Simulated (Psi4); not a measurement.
# SiHBr (SMILES [SiH]Br) at SCAN/def2-SVP (density fitting with def2-universal-jkfit, sweep point 3)

Aim: the vertical ionisation energy of SiHBr at SCAN/def2-SVP (density fitting with def2-universal-jkfit, sweep point 3), from 2 runs. 

The results are computed with Psi4 1.11.

2 further runs of the same task are left out: 2 for a known fault of the program.

## 1. Starting point

SiHBr: 3 atoms, total charge 0, spin state singlet. SMILES: `[SiH]Br`. Geometry: relaxed at PBE0-D4/def2-TZVP.

Bond lengths: Si1–Br2 2.245 Å, Si1–H3 1.527 Å. Angles: Br2–Si1–H3 94.0°.

## 2. A single-point energy at SCAN/def2-SVP (density fitting with def2-universal-jkfit, sweep point 3)

Input file input.dat:

```
memory 1.6 GB

molecule molecule1 {
  0 1
  Si    -0.624700     0.521900    -0.296100
  Br     1.340900     0.401500     0.781400
  H     -0.727100    -0.988300    -0.498600
  symmetry c1
}

set globals {
  basis def2-SVP
  reference rks
  puream true
  scf_type df
  dft_radial_points 99
  dft_spherical_points 590
  df_basis_scf def2-universal-jkfit
}

energy_value, wavefunction = energy('scan', return_wfn=True)
```

The run is started by

```
psi4 -n 1 input.dat output.dat
```

output.dat:

```text
[...]
  Running in c1 symmetry.
[...]
  Nuclear repulsion =  126.973584171130398
[...]
  Multiplicity = 1
[...]
  Nalpha       = 25
  Nbeta        = 25
[...]
    Number of basis functions: 55
[...]
   @DF-RKS iter   1: -2863.68225657874473   -1.30354e+00   2.58577e-02 DIIS/ADIIS
[...]
   @DF-RKS iter   9: -2864.02363204823723   -1.87142e-08   5.27459e-07 DIIS
[...]
    Orbital Energies [Eh]
    ---------------------
    Doubly Occupied:
       1A   -482.204534     2A    -65.891561     3A    -62.273892
       4A    -56.079512     5A    -56.078761     6A    -56.077656
       7A     -8.636739     8A     -6.440589     9A     -6.436361
      10A     -6.431688    11A     -5.257549    12A     -3.607499
      13A     -3.602608    14A     -3.596818    15A     -2.535934
      16A     -2.535217    17A     -2.531817    18A     -2.528570
      19A     -2.528062    20A     -0.748838    21A     -0.474668
      22A     -0.341948    23A     -0.303459    24A     -0.293630
      25A     -0.223702
[...]
  @DF-RKS Final Energy: -2864.02363204823723
   => Energetics <=
    Nuclear Repulsion Energy =            126.9735841711303976
    One-Electron Energy =               -4236.8606693462124895
    Two-Electron Energy =                1358.6468029588361333
    DFT Exchange-Correlation Energy =    -112.7833498319914582
    Empirical Dispersion Energy =           0.0000000000000000
    VV10 Nonlocal Energy =                  0.0000000000000000
    Total Energy =                      -2864.0236320482372321
[...]
 Multipole Moments:
 ------------------------------------------------------------------------------------
     Multipole            Electronic (a.u.)      Nuclear  (a.u.)        Total (a.u.)
 ------------------------------------------------------------------------------------
 L = 1.  Multiply by 2.5417464519 to convert [e a0] to [Debye]
 Dipole X            :          6.5120412           -6.8355258           -0.3234846
 Dipole Y            :          1.0353857           -1.1682352           -0.1328495
 Dipole Z            :          0.0000000            0.0000000            0.0000000
 Magnitude           :                                                    0.3497017
[...]
```

Run time: 12 s. Hardware: 1 thread of AMD EPYC 7R43 (Zen 3), shared host; peak memory 0.71 GiB.

## 3. The doublet cation, same level

Input file calc.in:

```
memory 1600 mb

molecule system {
  1 2
  Si    -0.624700     0.521900    -0.296100
  Br     1.340900     0.401500     0.781400
  H     -0.727100    -0.988300    -0.498600
  symmetry c1
}

set basis def2-SVP
set reference uks
set puream true
set scf_type df
set dft_radial_points 99
set dft_spherical_points 590
set df_basis_scf def2-universal-jkfit
set maxiter 150

result = energy("scan")
```

The run is started by

```
psi4 -i calc.in -o calc.out -n 1
```

calc.out:

```text
[...]
  Running in c1 symmetry.
[...]
  Nuclear repulsion =  126.973584171130398
[...]
  Multiplicity = 2
[...]
  Nalpha       = 25
  Nbeta        = 24
[...]
    Number of basis functions: 55
[...]
   @DF-UKS iter   1: -2863.34827588478583   -9.69558e-01   2.55602e-02 ADIIS/DIIS
[...]
   @DF-UKS iter  11: -2863.68749946983280   -1.45301e-08   4.19101e-07 DIIS
[...]
   @S^2 Observed:                7.589790247E-01
[...]
    Orbital Energies [Eh]
    ---------------------
    Alpha Occupied:
       1A   -482.465275     2A    -66.196791     3A    -62.533797
       4A    -56.340439     5A    -56.338175     6A    -56.338128
       7A     -8.896163     8A     -6.701159     9A     -6.693395
      10A     -6.692707    11A     -5.559014    12A     -3.908938
      13A     -3.904271    14A     -3.901300    15A     -2.795709
      16A     -2.793734    17A     -2.793461    18A     -2.787452
      19A     -2.787429    20A     -1.001881    21A     -0.745261
      22A     -0.602342    23A     -0.551757    24A     -0.539761
      25A     -0.505854
    Alpha Virtual:
[...]
  @DF-UKS Final Energy: -2863.68749946983280
   => Energetics <=
    Nuclear Repulsion Energy =            126.9735841711303976
    One-Electron Energy =               -4223.5802130963347736
    Two-Electron Energy =                1345.3947591108426423
    DFT Exchange-Correlation Energy =    -112.4756296554713231
    Empirical Dispersion Energy =           0.0000000000000000
    VV10 Nonlocal Energy =                  0.0000000000000000
    Total Energy =                      -2863.6874994698328010
[...]
 Multipole Moments:
 ------------------------------------------------------------------------------------
     Multipole            Electronic (a.u.)      Nuclear  (a.u.)        Total (a.u.)
 ------------------------------------------------------------------------------------
 L = 1.  Multiply by 2.5417464519 to convert [e a0] to [Debye]
 Dipole X            :          4.5537344           -6.8355258           -2.2817914
 Dipole Y            :          1.0973276           -1.1682352           -0.0709076
 Dipole Z            :         -0.0000000            0.0000000           -0.0000000
 Magnitude           :                                                    2.2828929
[...]
```

Wall time 19 s (1 thread of AMD EPYC 7R43 (Zen 3), shared host); peak memory 0.72 GiB.

## 4. What came out

Level: SCAN/def2-SVP (density fitting with def2-universal-jkfit, sweep point 3).

| quantity | value |
| --- | --- |
| singlet SiHBr: total energy | -2864.02363 Eh |
| singlet SiHBr: dipole moment | 0.89 D |
| singlet SiHBr: HOMO energy | -6.09 eV |
| singlet SiHBr: LUMO energy | -3.84 eV |
| singlet SiHBr: HOMO–LUMO gap | 2.25 eV |
| doublet cation: total energy | -2863.68750 Eh |
| doublet cation: HOMO energy (highest over α and β) | -13.76 eV |
| doublet cation: LUMO energy (lowest over α and β) | -12.08 eV |
| doublet cation: ⟨S²⟩ | 0.759 |
| vertical ionisation energy (to the doublet cation) | 9.147 eV |

The vertical ionisation energy comes to 9.15 eV (211 kcal/mol). −ε(HOMO) before ionisation, 6.09 eV, is 3.06 eV below this ionisation energy.
